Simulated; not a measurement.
# ZrVF4: one candidate of a structure search, part 2 of 3

Where does this trial cell of ZrVF4 go when cell and atoms are let free?

DFT PBE, scalar-relativistic, plane waves, PAW. Earlier steps stand in the parts before.

## (4) Final relaxation

The end of the coarse run is made exact in the group found at a tolerance of 0.06 Å and reduced to its primitive cell.

File input.yaml:

```yaml
crystal:
  lattice:
    - [3.7399650429, -3.8738790525, 0.0]
    - [3.7399650429, 3.8738790525, 0.0]
    - [0.0, 0.0, 2.8928029356]
  atoms:
    - { symbol: Zr, position: [0.0, 0.0, 0.0] }
    - { symbol: V, position: [0.5, 0.5, 0.5], spin: 2.46 }
    - { symbol: F, position: [0.7005916247, 0.7005916247, 0.0] }
    - { symbol: F, position: [0.2994083753, 0.2994083753, 0.0] }
    - { symbol: F, position: [0.2303239326, 0.7696760674, 0.5] }
    - { symbol: F, position: [0.7696760674, 0.2303239326, 0.5] }
basis:
  ecutwfc: 420
kpoints:
  mp_grid: { grid: [8, 8, 12] }
hamiltonian:
  xc: pbe
scf:
  occupations: { method: gaussian, width: 0.01 }
output:
  forces: true
  stress: true
  eigenvalues: true
  populations: true
  write_density: true
  write_potential: true
  elf: true
  volumetric_format: npy
magnetization:
  spin_polarized: true
relax:
  adjacent_minimum: "off"
  f_tol: 0.01
  max_steps: 80
  cell: { stress_tol: 0.05 }
```

The run is started by

```sh
$ dft run input.yaml --threads 1 --pin off --max-ram 2560MiB --backend cpu --events-out ev --progress --plain --runs-dir out
```

The log of the run:

```text
Warning: RAYON_NUM_THREADS=1 ignored (pool sized by the plan → 1); use --threads N
Engine: dft, x86_64-unknown-linux-gnu
Pseudopotentials: kind: paw
Pseudopotential: Zr, paw, valence charge 12, recommended cutoff 420 eV (normal), Zr.paw
Pseudopotential: V, paw, valence charge 13, recommended cutoff 420 eV (normal), V.paw
Pseudopotential: F, paw, valence charge 7, recommended cutoff 420 eV (normal), F.paw
Functional definition: PBE
  parameter kappa = 0.804
  parameter beta = 0.06672455060314922
  exchange = pbe_x(kappa = kappa, mu = beta*pi^2/3)
  correlation = pbe_c(beta = beta)
Crystal: 6 atoms, lattice volume = 83.823 Å³
Basis set: ecut = 420 eV, 1625 PW (Γ), exchange–correlation on 72×72×40 points (8 copies of the dense FFT grid, shifted against one another)
Bands: 34, of which v1, the nominal top of the filled ones, is band 27 counted from 1 (26 counted from 0)
Symmetry: 8 space group operations
Space group: Cmmm (ITA 65), of the structure as read, at distance tolerance 4.4e-5 Å
Magnetic group: BNS 65.481 (UNI 579), of the structure as read, at distance tolerance 4.4e-5 Å
k-points: 147 of 768
Non-local potential: Zr, projectors of the file, l = 0: 3, l = 1: 2, l = 2: 2, l = 3: 2
Non-local potential: V, projectors of the file, l = 0: 3, l = 1: 2, l = 2: 3, l = 3: 1
Non-local potential: F, projectors of the file, l = 0: 2, l = 1: 2, l = 2: 1
PAW form: soft (Blöchl's): semilocal exchange-correlation on the pseudo side does not see the compensation charge
PAW one-centre angular grid: Zr, 590 points (default); XC on 64 Gauss nodes
PAW one-centre angular grid: V, 590 points (default); XC on 64 Gauss nodes
PAW one-centre angular grid: F, 110 points (default); XC on 64 Gauss nodes
Initial density: superposition of atomic densities (chi_scale 0.1, normalization cell, long waves kept (reshape's long-wave potential 0.08 eV rms))
Starting moments: Σ|m| = 2.46 μB on 1 of 6 sites
Initial wavefunctions: pseudopotential atomic-orbital guess
Functional: x = pbe(κ = 0.804, μ = 0.2195149727645171), c = pbe(β = 0.06672455060314922)
SCF iter   1: F=—  HF=-10343.211318 eV  |F-HF|=—  |Δ(HF+E_count)|=         —  Δρ=1.26e-1 (↑1.26e-1 ↓1.05e-1)  dr2=4.97e1  dr2_m=4.58e-1  M=2.667 μB ∫|m|=2.830 μB  β_m=0.30  ethr=3.10e-3  ⟨swp⟩=6.2  Hψ=36872  notcnv=0
Mixer restart at iter 1: flushing history
preconditioner: auto → Kerker (q_TF=auto, 2.528 Å⁻¹)  [metal: Δε(μ)=0.006 eV  Ē_g=9.257 eV  σ=0.010 eV  W_gap=0.34  n_scr=22 (ndim 8)  ℏωp=24.7 eV  f_vac=0.049  D(μ)=4.24/eV (n_scr^D=38)]
spin=Collinear: Kerker preconditioning applied to the charge; magnetization (m = ρ↑ − ρ↓) channel mixes plain (no charge-response kernel on spin).
SCF iter   2: F=—  HF=-10336.404542 eV  |F-HF|=—  |Δ(HF+E_count)|=    6.81e0  Δρ=5.90e-2 (↑5.90e-2 ↓3.34e-2)  dr2=9.95e0  dr2_m=3.43e-1  M=2.948 μB ∫|m|=2.990 μB  β_m=0.39  ethr=3.10e-3  ⟨swp⟩=3.0  Hψ=23394  notcnv=0  defer=564
SCF iter   3: F=—  HF=-10334.812469 eV  |F-HF|=—  |Δ(HF+E_count)|=    1.59e0  Δρ=2.84e-2 (↑2.84e-2 ↓1.84e-2)  dr2=3.16e0  dr2_m=7.28e-2  M=3.000 μB ∫|m|=3.041 μB  β_m=0.59  ethr=3.10e-3  ⟨swp⟩=2.9  Hψ=23126  notcnv=0  defer=455
SCF iter   4: F=—  HF=-10333.804819 eV  |F-HF|=—  |Δ(HF+E_count)|=    1.01e0  Δρ=9.50e-3 (↑9.50e-3 ↓7.44e-3)  dr2=3.97e-1  dr2_m=6.62e-3  M=3.110 μB ∫|m|=3.144 μB  β_m=0.75  ethr=3.10e-3  ⟨swp⟩=3.1  Hψ=21397  notcnv=0  defer=484
SCF iter   5: F=—  HF=-10333.747176 eV  |F-HF|=—  |Δ(HF+E_count)|=   5.76e-2  Δρ=5.36e-3 (↑5.36e-3 ↓4.15e-3)  dr2=1.17e-1  dr2_m=2.03e-3  M=3.190 μB ∫|m|=3.221 μB  β_m=0.86  ethr=7.49e-4  ⟨swp⟩=2.1  Hψ=14935  notcnv=0  defer=492
SCF iter   6: F=—  HF=-10333.753406 eV  |F-HF|=—  |Δ(HF+E_count)|=         —  Δρ=3.60e-3 (↑3.60e-3 ↓3.10e-3)  dr2=2.64e-2  dr2_m=2.23e-3  M=3.317 μB ∫|m|=3.346 μB  β_m=0.86  ethr=2.21e-4  ⟨swp⟩=2.6  Hψ=16398  notcnv=0  defer=492
Mixer restart at iter 6: flushing history
SCF iter   7: F=—  HF=-10333.762329 eV  |F-HF|=—  |Δ(HF+E_count)|=   8.92e-3  Δρ=1.97e-3 (↑1.97e-3 ↓1.96e-3)  dr2=1.30e-2  dr2_m=1.72e-4  M=3.321 μB ∫|m|=3.350 μB  β_m=0.83  ethr=4.98e-5  ⟨swp⟩=2.2  Hψ=18970  notcnv=0  defer=470
SCF iter   8: F=—  HF=-10333.763610 eV  |F-HF|=—  |Δ(HF+E_count)|=   1.28e-3  Δρ=1.06e-3 (↑1.06e-3 ↓1.04e-3)  dr2=5.24e-3  dr2_m=3.47e-5  M=3.325 μB ∫|m|=3.354 μB  β_m=0.92  ethr=2.45e-5  ⟨swp⟩=2.1  Hψ=17640  notcnv=0  defer=466
SCF iter   9: F=—  HF=-10333.766020 eV  |F-HF|=—  |Δ(HF+E_count)|=   2.41e-3  Δρ=4.05e-4 (↑4.05e-4 ↓3.35e-4)  dr2=1.10e-3  dr2_m=1.45e-5  M=3.325 μB ∫|m|=3.354 μB  β_m=0.96  ethr=9.89e-6  ⟨swp⟩=2.4  Hψ=15805  notcnv=0  defer=462
SCF iter  10: F=—  HF=-10333.766799 eV  |F-HF|=—  |Δ(HF+E_count)|=   7.79e-4  Δρ=1.01e-4 (↑1.01e-4 ↓9.39e-5)  dr2=5.96e-5  dr2_m=1.19e-6  M=3.324 μB ∫|m|=3.353 μB  β_m=0.98  ethr=2.08e-6  ⟨swp⟩=2.1  Hψ=15575  notcnv=0  defer=460
SCF iter  11: F=—  HF=-10333.766832 eV  |F-HF|=—  |Δ(HF+E_count)|=   3.31e-5  Δρ=6.87e-5 (↑6.87e-5 ↓5.37e-5)  dr2=1.49e-5  dr2_m=4.86e-7  M=3.322 μB ∫|m|=3.352 μB  β_m=0.99  ethr=1.13e-7  ⟨swp⟩=2.0  Hψ=15833  notcnv=0  defer=460
SCF iter  12: F=—  HF=-10333.766833 eV  |F-HF|=—  |Δ(HF+E_count)|=   1.03e-6  Δρ=2.94e-5 (↑2.94e-5 ↓2.56e-5)  dr2=3.57e-6  dr2_m=1.07e-7  M=3.322 μB ∫|m|=3.352 μB  β_m=0.98  ethr=2.82e-8  ⟨swp⟩=2.1  Hψ=14672  notcnv=0  defer=460
SCF iter  13: F=—  HF=-10333.766833 eV  |F-HF|=—  |Δ(HF+E_count)|=   6.20e-7  Δρ=1.48e-5 (↑1.48e-5 ↓1.44e-5)  dr2=7.69e-7  dr2_m=7.90e-9  M=3.322 μB ∫|m|=3.352 μB  β_m=0.99  ethr=6.74e-9  ⟨swp⟩=2.0  Hψ=14517  notcnv=0  defer=460
SCF iter  14: F=-10333.766833 eV  HF=-10333.766833 eV  |F-HF|=5.09e-8  |Δ(HF+E_count)|=   7.30e-8  Δρ=6.34e-6 (↑6.34e-6 ↓4.14e-6)  dr2=9.43e-8  dr2_m=5.06e-9  M=3.323 μB ∫|m|=3.352 μB  ethr=1.89e-10  ⟨swp⟩=12.1  Hψ=66787  notcnv=0
SCF 1 converged in 14 iterations: F = -10333.766833 eV  dr2 = 9.43e-8
relax step   1: F+E_penalty+E_count = -10333.76683275 eV  Δ(F+E_penalty+E_count) = +0.000e0 eV  max|allowed force component| = 1.183e-1 eV/Å  Δτ_max = 0.0000 Å  P = +0.424 GPa  Ω = 83.823 Å³  (14 SCF iters, dr2 threshold 1.00e-7 eV, accepted)
[... from here on, the SCF cycles and remarks between the steps are left out ...]
relax step   2: F+E_penalty+E_count = -10333.76935885 eV  Δ(F+E_penalty+E_count) = -2.526e-3 eV  max|allowed force component| = 5.857e-2 eV/Å  Δτ_max = 0.0118 Å  P = +0.147 GPa  Ω = 84.087 Å³  energy of the carried Pulay correction = -9.537e-4 eV  (8 SCF iters, dr2 threshold 6.00e-7 eV, accepted)
relax step   3: F+E_penalty+E_count = -10333.76996795 eV  Δ(F+E_penalty+E_count) = -6.091e-4 eV  max|allowed force component| = 3.919e-2 eV/Å  Δτ_max = 0.0031 Å  P = +0.086 GPa  Ω = 84.114 Å³  energy of the carried Pulay correction = -1.050e-3 eV  (4 SCF iters, dr2 threshold 6.00e-7 eV, accepted)
relax step   4: F+E_penalty+E_count = -10333.77000359 eV  Δ(F+E_penalty+E_count) = -3.564e-5 eV  max|allowed force component| = 1.958e-2 eV/Å  Δτ_max = 0.0031 Å  P = +0.006 GPa  Ω = 84.163 Å³  energy of the carried Pulay correction = -1.228e-3 eV  (7 SCF iters, dr2 threshold 9.60e-8 eV, accepted)
relax step   5: F+E_penalty+E_count = -10333.76995876 eV  Δ(F+E_penalty+E_count) = +4.483e-5 eV  max|allowed force component| = 8.525e-3 eV/Å  Δτ_max = 0.0041 Å  P = -0.054 GPa  Ω = 84.193 Å³  energy of the carried Pulay correction = -1.336e-3 eV  (8 SCF iters, dr2 threshold 2.40e-8 eV, accepted)
relax step   6: F+E_penalty+E_count = -10333.77014570 eV  Δ(F+E_penalty+E_count) = -1.869e-4 eV  max|allowed force component| = 2.719e-3 eV/Å  Δτ_max = 0.0006 Å  P = +0.005 GPa  Ω = 84.149 Å³  energy of the carried Pulay correction = -1.178e-3 eV  (8 SCF iters, dr2 threshold 4.69e-8 eV, accepted)
relax step   7: F+E_penalty+E_count = -10333.77148037 eV  Δ(F+E_penalty+E_count) = -1.335e-3 eV  max|allowed force component| = 2.813e-3 eV/Å  Δτ_max = 0.0000 Å  P = +0.038 GPa  Ω = 84.149 Å³  stress off target by 9.39e-2 GPa  SCF on the basis re-selected at this cell (its energy is not comparable with the rows above)  (9 SCF iters)
relax step   8: F+E_penalty+E_count = -10333.77137349 eV  Δ(F+E_penalty+E_count) = +1.069e-4 eV  max|allowed force component| = 5.935e-4 eV/Å  Δτ_max = 0.0005 Å  P = -0.001 GPa  Ω = 84.183 Å³  energy of the carried Pulay correction = -1.212e-4 eV  (7 SCF iters, dr2 threshold 2.20e-8 eV, accepted)
relax step   9: F+E_penalty+E_count = -10333.77148958 eV  Δ(F+E_penalty+E_count) = -1.161e-4 eV  max|allowed force component| = 5.544e-4 eV/Å  Δτ_max = 0.0000 Å  P = +0.000 GPa  Ω = 84.183 Å³  stress off target by 6.07e-3 GPa  SCF on the basis re-selected at this cell (its energy is not comparable with the rows above)  (6 SCF iters)
basis re-selected at this cell: Δ(F+E_penalty+E_count) = -1.161e-4 eV, ΔP = +0.001 GPa vs the last step (what re-selecting the basis moved, of the pressure what is left beyond the Pulay correction that the steps carried, after the strain that the cell walked since its last selection, with what the two solves' SCF thresholds leave and, on support functions, any second-order correction that the steps lacked; it is no measure of the basis error at this ecutwfc). This SCF's stress stands 6.07e-3 GPa from its target on what of the cell is left free (relax.cell.stress_tol is 5.00e-2 GPa) and its largest allowed force component is 5.54e-4 eV/Å (relax.f_tol is 1.00e-2 eV/Å): within both
SCF converged after 6 iterations
Magnetization: 3.3119 μB (28.1560 up, 24.8440 down)
Absolute magnetization: 3.3432 μB (∫|ρ↑−ρ↓|, with the PAW one-centre terms)
Spin contamination: 0.0093 ħ² per cell (⟨S²⟩ above its minimum at these occupations)
Per-site moments (μB) at R_I (Å): [(0.11871902649015266, 0.9197385406622172), (2.2644539462829174, 0.8641912917667054), (0.022509581435736243, 0.864191291766706), (0.02250958143573636, 0.8641912917667054), (0.0136408411483839, 0.8649383352492257), (0.013640841148384097, 0.8649383352492257)]
Free energy (F): -10333.771490 eV
Harris-Foulkes:  -10333.771490 eV  (|F-HF|=2.00e-11)
Internal energy: -10333.771428 eV  (E = F + TS)
E sigma→0 (E₀):  -10333.771459 eV
Entropy (-TS):   -0.000062 eV (-0.010 meV/atom)
Fermi energy:    10.547679 eV
--- Per-component energies (eV) ---
  E_band       = -508.173933
  E_kinetic    = 1494.931296
  E_local      = -4645.845411  (includes V_loc(G=0)·N_el)
  E_nonlocal   = 337.818644
  E_hartree    = 1808.504319
  E_xc         = -608.562781
  E_vxc        = -761.623046  (∫ρ·V_xc dr)
  E_paw        = -4874.829536  (= ΣΔE_a)
  E_vpaw       = -550.472433  (= ΣTr[D̂ρ^β])
  E_aug_tail   = 0.008441  (compensation charges beyond the density's cutoff)
  E_ewald      = -3845.796401
  E_smearing   = -0.000062  (= −TS)
  E_closure    = 0.000000  (closes the sum)
  Σ components = -10333.771490   (vs F -10333.771490, Δ=0.00e0)
--- Forces (eV/Å), atoms counted from 1 ---
  atom   1  Zr    -0.00000000    -0.00000000     0.00000000
  atom   2  V     -0.00000000    -0.00000000     0.00000000
  atom   3  F      0.00055442     0.00000000     0.00000000
  atom   4  F     -0.00055442    -0.00000000     0.00000000
  atom   5  F     -0.00000000    -0.00006648     0.00000000
  atom   6  F      0.00000000     0.00006648     0.00000000
  max |Σ_I F_I| component: 1.08e-19 eV/Å
--- Stress (GPa, compression-positive) ---
       -0.004687      -0.000000       0.000000
       -0.000000      -0.000210      -0.000000
        0.000000      -0.000000       0.006072
  P = ⅓ Tr σ = 0.0004 GPa (0.004 kbar)
--- Band table (eV; the first three rows and the last of 294) ---
  k-point 0 ↑: bands = ["-55.6226", "-40.3808", "-29.6003", "-29.5444", "-29.4707", "-19.1792", "-18.9354", "-17.4939", "-16.7885", "-16.3315", "-16.0469", "-15.6414", "0.0248", "0.9145", "1.0067", "1.5552", "1.7922", "2.0116", "2.4722", "2.5568", "2.7511", "2.8218", "3.0197", "3.1995", "7.8265", "8.0788", "9.1260", "9.4165", "10.2348", "10.7983", "11.0243", "11.1041", "12.8942", "13.2821"]
[... 3 lines left out ...]
--- Relaxed structure (7 steps of the walk, 7 accepted, 2 SCFs on fresh bases) ---
  F+E_penalty+E_count = -10333.77148958 eV   max|allowed force component| = 5.544e-4 eV/Å   (the final SCF, on the basis selected at the relaxed cell)
  cell:  # Å, volume = 84.1834 Å³
    - [3.735416713500492, -3.86790859322026, 0.0]
    - [3.735416713500492, 3.86790859322026, 0.0]
    - [0.0, 0.0, 2.913271637977317]
  atoms:
    - { symbol: Zr, position: [1.0829357413781496e-20, 8.497065160564366e-21, 0.0] }
    - { symbol: V, position: [0.49999999999999994, 0.49999999999999994, 0.49999999999999994] }
    - { symbol: F, position: [0.7015501401188088, 0.7015501401188088, 0.0] }
    - { symbol: F, position: [0.2984498598811914, 0.2984498598811914, 0.0] }
    - { symbol: F, position: [0.22894651513480258, 0.7710534848651973, 0.49999999999999994] }
    - { symbol: F, position: [0.7710534848651973, 0.22894651513480258, 0.49999999999999994] }
--- Löwdin populations: 6 sites ---
  site symbol       q [e]    m [muB]
     0     Zr     10.9802     0.2760
     1      V     11.9012     2.9720
     2      F      7.4995     0.0135
     3      F      7.4995     0.0135
     4      F      7.4914     0.0086
     5      F      7.4914     0.0086
  spilling = 0.002580 (of n_electrons = 53.000000)
```

Wall time 15 min (1 thread of Intel Xeon at 2.50GHz (Skylake/Cascade Lake), shared host); peak memory 0.87 GiB.

Relaxation path:

```
step  energy from step 1 (eV/cell)  largest force component (eV/Å)  pressure (GPa)  volume (Å³)
   1                        0.0000                          0.1183            0.42        83.82
   2                       -0.0025                          0.0586            0.15        84.09
   3                       -0.0031                          0.0392            0.09        84.11
   4                       -0.0032                          0.0196            0.01        84.16
   5                       -0.0031                          0.0085           -0.05        84.19
   6                       -0.0033                          0.0027            0.01        84.15
   7                       -0.0046                          0.0028            0.04        84.15
   8                       -0.0045                          0.0006            0.00        84.18
   9                       -0.0047                          0.0006            0.00        84.18
```

Step 1 is the start. Steps 7, 9 each repeat the geometry before them on a plane-wave basis chosen anew, so the energy can jump there without any move.

Lengths and angles in the start's conventional setting:

|  | before | after | change |
| --- | --- | --- | --- |
| a (Å) | 7.480 | 7.471 | -0.1 % |
| b (Å) | 7.748 | 7.736 | -0.2 % |
| c (Å) | 2.893 | 2.913 | +0.7 % |
| volume (Å³/atom) | 13.97 | 14.03 | +0.4 % |
| shortest distance (Å) | 2.084 | 2.095 | +0.5 % |
| space group (0.01 Å) | Cmmm | Cmmm | same |

Forces and stress were held to the start's 8 operations: a distortion of lower symmetry was not tested.

By site:

```tsv
atom	moment in the atom's sphere (μB)	Löwdin electrons
Zr1	0.12	10.98
V2	2.26	11.90
F3	0.02	7.50
F4	0.02	7.50
F5	0.01	7.49
F6	0.01	7.49
```

Axes a, b and c in the maps are those of this run's conventional cell (a, b, c = 7.471, 7.736, 2.913 Å).

Density in a lattice plane of the grid's cell (edges 7.47 and 2.91 Å, at 0.000 of the third edge), which holds Zr and V and F.

Ten even steps from ' ' (0.06 e/Å³) to '@' (15.17 e/Å³):
```
::::..      ::==--              --==::      ..::
....                    ..                    ..
                    ..--**--..                  
                    ::##@@##::                  
                    ..--**--..                  
....                    ..                    ..
::::..      ::==--              --==::      ..::
..::..      ==%%**..          ..**%%==      ..::
```
Columns run along the first of these edges and rows up along the second, over one cell in 24 and 8 even steps from the bottom left corner. Atoms in the plane (fractional): Zr at (0.00, 0.00), V at (0.50, 0.50), F at (0.70, 0.00), F at (0.30, 0.00).

ELF in the same plane.

Ten even steps from '0' (0.00) to '9' (0.79):
```
699428999931213999982499
998314798403730489741389
556521221148984112212565
456630000389898300003665
556521221148984112212565
998314798403730489741389
699428999931213999982499
059429957961116975992495
```
Columns run along the first of these edges and rows up along the second, over one cell in 24 and 8 even steps from the bottom left corner. Atoms in the plane (fractional): Zr at (0.00, 0.00), V at (0.50, 0.50), F at (0.70, 0.00), F at (0.30, 0.00).

Both are smooth fields of the valence electrons: close to the nuclei they are not physical.

Spin density (up less down) in a lattice plane of the grid's cell (edges 7.47 and 2.91 Å, at 0.000 of the third edge), which holds Zr and V and F.

Ten even steps from '0' (-0.01 e/Å³) to '9' (3.11 e/Å³):
```
000000000000000000000000
000000000000200000000000
000000000002620000000000
000000000027972000000000
000000000002620000000000
000000000000200000000000
000000000000000000000000
000000000000000000000000
```
Columns run along the first of these edges and rows up along the second, over one cell in 24 and 8 even steps from the bottom left corner. Atoms in the plane (fractional): Zr at (0.00, 0.00), V at (0.50, 0.50), F at (0.70, 0.00), F at (0.30, 0.00).

The highest ELF values outside the cores: 0.82 in the shell around F, 0.6 Å from F; 0.58 between the atoms, 1.7 Å from Zr.

(Continued in part 3 of 3.)
